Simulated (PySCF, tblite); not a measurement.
# C₂H₃BeN: changes of charge

Aim: compute the changes of charge of C₂H₃BeN (`[CH3][Be][C]#N`).

Programs: tblite 0.8.0 and PySCF 2.14.0, with routines of our own; each step states its level. All values are computed. Atoms count from 0.

## (1) The starting structure

7 atoms, charge 0, multiplicity 1; geometry from: start built from the parent or by distance geometry.

## (2) Optimising the geometry with GFN2-xTB

The job: settings as JSON, then the geometry in Å.

```
{"job": {"kind": "relax", "xc": "GFN2-xTB", "basis": "xTB"}, "charge": 0, "multiplicity": 1}
Be     0.025500     0.010500    -0.529900
C     -0.011200    -0.001700     1.166100
H      0.763300     0.625600     1.660400
H      0.183300    -0.981800     1.597800
H     -0.950100     0.299700     1.644500
C     -0.009700     0.019700    -2.220400
N      0.005600     0.037900    -3.372700
```

Launch:

```bash
$ OMP_NUM_THREADS=1 python redox_run.py task.json out
```

One launch serves the whole session: the jobs run in the order shown.

Standard output:

```text
step      E/eV     max force
  0    -253.62045    0.803
  1    -253.62918    0.698
  2    -253.62616    0.989
  3    -253.63284    0.104
  4    -253.63350    0.084
  5    -253.63483    0.091
  6    -253.63497    0.044
  7    -253.63514    0.046
  8    -253.63527    0.067
  9    -253.63539    0.047
 10    -253.63545    0.025
 11    -253.63549    0.019
 12    -253.63551    0.025
 13    -253.63553    0.017
 14    -253.63554    0.010
```

Relaxation path: (the energy doesn't fall at every step)

| step | energy from step 0 (eV) | largest force (eV/Å) |
| --- | --- | --- |
| 0 | 0.0000 | 0.8027 |
| 1 | -0.0087 | 0.6977 |
| 2 | -0.0057 | 0.9887 |
| 3 | -0.0124 | 0.1042 |
| 4 | -0.0130 | 0.0835 |
| 5 | -0.0144 | 0.0911 |
| 6 | -0.0145 | 0.0442 |
| 7 | -0.0147 | 0.0461 |
| 8 | -0.0148 | 0.0675 |
| 9 | -0.0149 | 0.0474 |
| 10 | -0.0150 | 0.0248 |
| 11 | -0.0150 | 0.0185 |
| 12 | -0.0151 | 0.0254 |
| 13 | -0.0151 | 0.0166 |
| 14 | -0.0151 | 0.0100 |

Distances of close pairs at the start and the end, largest changes first:

| bond | before (Å) | after (Å) | change (Å) |
| --- | --- | --- | --- |
| C1–H2 | 1.113 | 1.091 | -0.021 |
| Be0–C1 | 1.696 | 1.714 | +0.017 |
| Be0–C5 | 1.691 | 1.686 | -0.005 |
| C1–H4 | 1.096 | 1.092 | -0.004 |
| C1–H3 | 1.088 | 1.092 | +0.003 |
| C5–N6 | 1.153 | 1.150 | -0.002 |

The end geometry stands in the next job.

## (3) Vibrational analysis with GFN2-xTB

The job: settings as JSON, then the geometry in Å.

```
{"job": {"kind": "ir", "xc": "GFN2-xTB", "basis": "xTB"}, "charge": 0, "multiplicity": 1}
Be     0.006750     0.018855    -0.532624
C      0.001090    -0.008576     1.180946
H      0.751741     0.630103     1.649879
H      0.184773    -0.997541     1.605092
H     -0.942589     0.307332     1.629555
C      0.005524     0.025367    -2.218436
N     -0.000623     0.034270    -3.368556
```

Standard output:

```text
mode    cm-1     km/mol
  1      93.9     35.20
  2      94.6     35.33
  3     254.5     17.12
  4     254.7     17.46
  5     433.3      0.18
  6     516.7    348.96
  7     518.0    348.51
  8     974.1    212.78
  9    1395.6     39.32
 10    1499.6      0.00
 11    1500.0      0.00
 12    2308.1      4.51
 13    2961.6     65.42
 14    2962.9     64.84
 15    2997.0     19.20
ZPE 112.237  H(298)-E 130.584  G(298)-E 42.633 kJ/mol  S 294.99 J/(mol K)
```

Which atoms move in the most intense modes:

| cm⁻¹ | km/mol | atoms |
| --- | --- | --- |
| 94 | 35.2 | Be0 45 %, N6 21 %, C5 11 % |
| 95 | 35.3 | Be0 45 %, N6 21 %, C5 11 % |
| 517 | 349.0 | H3 40 %, C1 17 %, Be0 16 %, H4 15 % |
| 518 | 348.5 | H2 33 %, H4 29 %, C1 17 %, Be0 15 % |
| 974 | 212.8 | Be0 80 %, C1 10 % |
| 1396 | 39.3 | H4 28 %, H2 28 %, H3 28 %, C1 17 % |
| 2962 | 65.4 | H3 58 %, H4 30 % |
| 2963 | 64.8 | H2 55 %, H4 32 % |

## (4) Relaxing the molecule at PBE-D3(BJ)/ma-def2-SVP

The job, as its differences from that of step 3:

```diff
@@ -1,2 +1,2 @@
-{"job": {"kind": "ir", "xc": "GFN2-xTB", "basis": "xTB"}, "charge": 0, "multiplicity": 1}
+{"job": {"xc": "PBE", "basis": "ma-def2-SVP", "d3": "d3bj", "grid": 1, "kind": "geom"}, "charge": 0, "multiplicity": 1}
 Be     0.006750     0.018855    -0.532624
```

Standard output:

```text
step   0  E = -147.20396629  max force = 0.067050
step   1  E = -147.20509364  max force = 0.009534
step   2  E = -147.20630973  max force = 0.006671
step   3  E = -147.20735641  max force = 0.002900
step   4  E = -147.20743580  max force = 0.002211
step   5  E = -147.20753584  max force = 0.001969
step   6  E = -147.20754606  max force = 0.001188
step   7  E = -147.20755024  max force = 0.000251
optimisation converged
```

Run time: 15 s. Hardware: 1 thread of Arm Neoverse V1, shared host.

The steps of the relaxation:

| step | energy from step 0 (eV) | largest force component (eV/Å) |
| --- | --- | --- |
| 0 | 0.0000 | 3.4479 |
| 1 | -0.0307 | 0.4903 |
| 2 | -0.0638 | 0.3430 |
| 3 | -0.0922 | 0.1491 |
| 4 | -0.0944 | 0.1137 |
| 5 | -0.0971 | 0.1013 |
| 6 | -0.0974 | 0.0611 |
| 7 | -0.0975 | 0.0129 |

Close pairs (by a distance rule), those that changed most:

| bond | before (Å) | after (Å) | change (Å) |
| --- | --- | --- | --- |
| Be0–C1 | 1.714 | 1.664 | -0.049 |
| C5–N6 | 1.150 | 1.176 | +0.026 |
| C1–H2 | 1.091 | 1.113 | +0.022 |
| C1–H4 | 1.092 | 1.113 | +0.021 |
| C1–H3 | 1.092 | 1.113 | +0.021 |
| Be0–C5 | 1.686 | 1.667 | -0.018 |

The final coordinates are the input of the step that follows.

| at the end point | value |
| --- | --- |
| point group (found at 0.08 Å tolerance) | C3v |
| rotational constants (GHz, main isotopes) | 157.9, 2.936, 2.936 |
| dipole moment (D) | 3.37 |

## (5) Single point (C₂H₃BeN): wB97X-D3(BJ)/ma-def2-SVP

Geometry: PBE-D3(BJ)/ma-def2-SVP.

The job: settings as JSON, then the geometry in Å.

```
{"job": {"kind": "sp", "xc": "wB97X", "basis": "ma-def2-SVP", "d3": "d3bj", "grid": 2}, "charge": 0, "multiplicity": 1}
Be     0.014640     0.121265    -0.481560
C     -0.031797    -0.282013     1.132498
H      0.731778     0.265807     1.729032
H      0.153682    -1.365742     1.305058
H     -1.016092    -0.053813     1.599403
C      0.061119     0.522456    -2.099397
N      0.095802     0.810382    -3.238802
```

Standard output:

```text
coarse grid: 6160 points
cycle   1  E = -147.4223152161  dE =  1.969e-01  |g| = 3.833e-01  |ddm| = 4.530e+00
cycle   2  E = -147.4056882813  dE =  1.663e-02  |g| = 5.462e-01  |ddm| = 2.055e+00
cycle   3  E = -147.4695770438  dE = -6.389e-02  |g| = 4.329e-02  |ddm| = 4.889e-01
cycle   4  E = -147.4702270510  dE = -6.500e-04  |g| = 2.745e-02  |ddm| = 2.061e-01
cycle   5  E = -147.4704333026  dE = -2.063e-04  |g| = 2.715e-03  |ddm| = 8.650e-02
cycle   6  E = -147.4704386241  dE = -5.321e-06  |g| = 6.743e-04  |ddm| = 4.255e-02
final grid: 60552 points
cycle   7  E = -147.4770407141  dE = -1.009e-05  |g| = 1.489e-03  |ddm| = 4.813e-02
cycle   8  E = -147.4770411018  dE = -3.876e-07  |g| = 1.020e-03  |ddm| = 4.146e-03
cycle   9  E = -147.4770413472  dE = -2.454e-07  |g| = 2.187e-04  |ddm| = 2.222e-03
cycle  10  E = -147.4770413527  dE = -5.462e-09  |g| = 2.002e-04  |ddm| = 6.684e-04
cycle  11  E = -147.4770413613  dE = -8.614e-09  |g| = 1.225e-05  |ddm| = 3.797e-04
converged SCF energy = -147.4770413613
```

Run time: 2.9 s. Hardware: 1 thread of Arm Neoverse V1, shared host.

The fields below are evaluated on a grid from the run's orbitals.

Frontier orbitals at wB97X/ma-def2-SVP, with the share of their density that lies nearest to each atom:

| orbital | energy (eV) | lies on |
| --- | --- | --- |
| HOMO | -12.03 | C1 43 %; Be0 27 %; H2, H3, H4 about 9 % each |
| LUMO | 0.33 | Be0 47 %; C5 20 %; N6 17 % |

ELF in a plane through or near 5 of the atoms.

Ten even steps from '0' (0.00) to '9' (1.00):
```
0000000000000000000000000000
0000000000000000000000000000
0000000000000000000000000000
0000000000000000000000000000
0000000000000000000000000000
0000112222110010000000000000
0001343344430131111000000000
0015776566771275453100000000
0037996865980097465200000000
0048981743866796435200000000
0048982722974596345200000000
0037996865980097788410000000
0015776566771277999820000000
0001343344430125999930000000
0000112222110013999810000000
0000000000000001587300000000
0000000000000000121000000000
0000000000000000000000000000
0000000000000000000000000000
0000000000000000000000000000
```
The map spans 11.9 Å across and 7.3 Å up, centred on the molecule. Atoms in the plane (x, y in Å): Be0 (-0.5, 0.0), C1 (1.2, 0.0), H3 (1.6, -1.0), C5 (-2.2, 0.0), N6 (-3.3, 0.0).

log10 of the density (e/Å³) in the same plane.

Ten even steps from ' ' (-4.0) to '@' (1.4):
```
                                                        
                                                        
                                                        
          ......::::..........::::::....                
      ....::::::::::::::::::::::--::::::..              
    ..::----==========------========----::..            
  ..::--====++++++++==========++++++==----::            
  ..--==++************++++++++******++==--::..          
  ::--++**############********######**++==::..          
..::--++**%%@@%%%%@@####%%%%####@@##**++==--..          
..::--++**%%@@%%%%@@####%%%%####@@##**++==::..          
..::--++**############********######**++==::..          
  ..--==++************++++++****####**++==::..          
  ..::--======++++++==========++******++--::..          
    ..::----==========------====++++++==--..            
      ....::::::::::::::::::----====----::..            
          ......::::........::::----::::..              
                              ..........                
                                                        
                                                        
```
The map spans 11.9 Å across and 7.3 Å up, centred on the molecule. Atoms in the plane (x, y in Å): Be0 (-0.5, 0.0), C1 (1.2, 0.0), H3 (1.6, -1.0), C5 (-2.2, 0.0), N6 (-3.3, 0.0).

On the surface of density 0.002 e/bohr³ the electrostatic potential runs from -1.68 V near N6 to 2.62 V near Be0.

## (6) Single point (C₂H₃BeN− (doublet)): wB97X-D3(BJ)/ma-def2-SVP

Geometry: PBE-D3(BJ)/ma-def2-SVP, that of another charge or spin state.

The job, as its differences from that of step 5:

```diff
@@ -1,2 +1,2 @@
-{"job": {"kind": "sp", "xc": "wB97X", "basis": "ma-def2-SVP", "d3": "d3bj", "grid": 2}, "charge": 0, "multiplicity": 1}
+{"job": {"kind": "sp", "xc": "wB97X", "basis": "ma-def2-SVP", "d3": "d3bj", "grid": 2}, "charge": -1, "multiplicity": 2}
 Be     0.014640     0.121265    -0.481560
```

Standard output:

```text
final grid: 60552 points
cycle   1  E = -147.4639760722  dE = -1.133e-02  |g| = 6.250e-02  |ddm| = 1.345e+00
cycle   2  E = -147.4653949501  dE = -1.419e-03  |g| = 4.155e-02  |ddm| = 4.405e-01
cycle   3  E = -147.4662659269  dE = -8.710e-04  |g| = 1.390e-02  |ddm| = 7.430e-02
cycle   4  E = -147.4663621433  dE = -9.622e-05  |g| = 4.239e-03  |ddm| = 1.491e-02
cycle   5  E = -147.4663985670  dE = -3.642e-05  |g| = 2.163e-03  |ddm| = 1.666e-02
cycle   6  E = -147.4664188951  dE = -2.033e-05  |g| = 1.083e-03  |ddm| = 1.773e-02
cycle   7  E = -147.4664255398  dE = -6.645e-06  |g| = 6.092e-04  |ddm| = 1.729e-02
cycle   8  E = -147.4664281597  dE = -2.620e-06  |g| = 3.050e-04  |ddm| = 1.365e-02
cycle   9  E = -147.4664292538  dE = -1.094e-06  |g| = 1.361e-04  |ddm| = 9.598e-03
cycle  10  E = -147.4664294761  dE = -2.223e-07  |g| = 6.955e-05  |ddm| = 4.306e-03
cycle  11  E = -147.4664295486  dE = -7.248e-08  |g| = 2.958e-05  |ddm| = 3.647e-03
cycle  12  E = -147.4664295609  dE = -1.224e-08  |g| = 2.240e-05  |ddm| = 1.297e-03
cycle  13  E = -147.4664295718  dE = -1.092e-08  |g| = 1.738e-05  |ddm| = 1.683e-03
cycle  14  E = -147.4664295789  dE = -7.087e-09  |g| = 1.634e-05  |ddm| = 1.299e-03
converged SCF energy = -147.4664295789
```

It took 4.2 s on 1 thread of Arm Neoverse V1, shared host.

## (7) Optimising the geometry with GFN2-xTB

This step treats C₂H₃BeN− (doublet).

The job: settings as JSON, then the geometry in Å.

```
{"job": {"kind": "relax", "xc": "GFN2-xTB", "basis": "xTB"}, "charge": -1, "multiplicity": 2}
Be     0.030900     0.115100    -0.486800
C     -0.042500    -0.273400     1.109500
H      0.749200     0.258200     1.732200
H      0.151200    -1.351100     1.284500
H     -1.019300    -0.057700     1.610700
C      0.050100     0.520700    -2.108200
N      0.096200     0.816200    -3.249800
```

Standard output:

```text
step      E/eV     max force
  0    -256.51182    4.024
  1    -256.53813    4.997
  2    -256.71684    0.734
  3    -256.72502    0.340
  4    -256.72899    0.376
  5    -256.73586    0.238
  6    -256.73804    0.180
  7    -256.74086    0.141
  8    -256.74177    0.095
  9    -256.74242    0.066
 10    -256.74265    0.038
 11    -256.74272    0.017
 12    -256.74274    0.017
 13    -256.74278    0.022
 14    -256.74281    0.022
 15    -256.74284    0.013
 16    -256.74285    0.014
 17    -256.74287    0.014
 18    -256.74288    0.010
 19    -256.74288    0.005
```

Along the way:

| step | energy from step 0 (eV) | largest force (eV/Å) |
| --- | --- | --- |
| 0 | 0.0000 | 4.0242 |
| 1 | -0.0263 | 4.9969 |
| 2 | -0.2050 | 0.7341 |
| 3 | -0.2132 | 0.3404 |
| 4 | -0.2172 | 0.3755 |
| 5 | -0.2240 | 0.2376 |
| 6 | -0.2262 | 0.1800 |
| 7 | -0.2290 | 0.1406 |
| 8 | -0.2299 | 0.0951 |
| 9 | -0.2306 | 0.0659 |
| 10 | -0.2308 | 0.0379 |
| 11 | -0.2309 | 0.0171 |
| 12 | -0.2309 | 0.0166 |
| 13 | -0.2310 | 0.0224 |
| 14 | -0.2310 | 0.0215 |
| 15 | -0.2310 | 0.0134 |
| 16 | -0.2310 | 0.0143 |
| 17 | -0.2310 | 0.0140 |
| 18 | -0.2311 | 0.0102 |
| 19 | -0.2311 | 0.0052 |

Distances of close pairs at the start and the end, largest changes first:

| bond | before (Å) | after (Å) | change (Å) |
| --- | --- | --- | --- |
| Be0–C1 | 1.645 | 1.774 | +0.130 |
| Be0–C5 | 1.671 | 1.595 | -0.076 |
| C1–H2 | 1.139 | 1.099 | -0.040 |
| C5–N6 | 1.180 | 1.210 | +0.030 |
| C1–H4 | 1.119 | 1.099 | -0.020 |
| C1–H3 | 1.109 | 1.099 | -0.010 |

The final coordinates are the input of the step that follows.

[end of part 1 of 2]
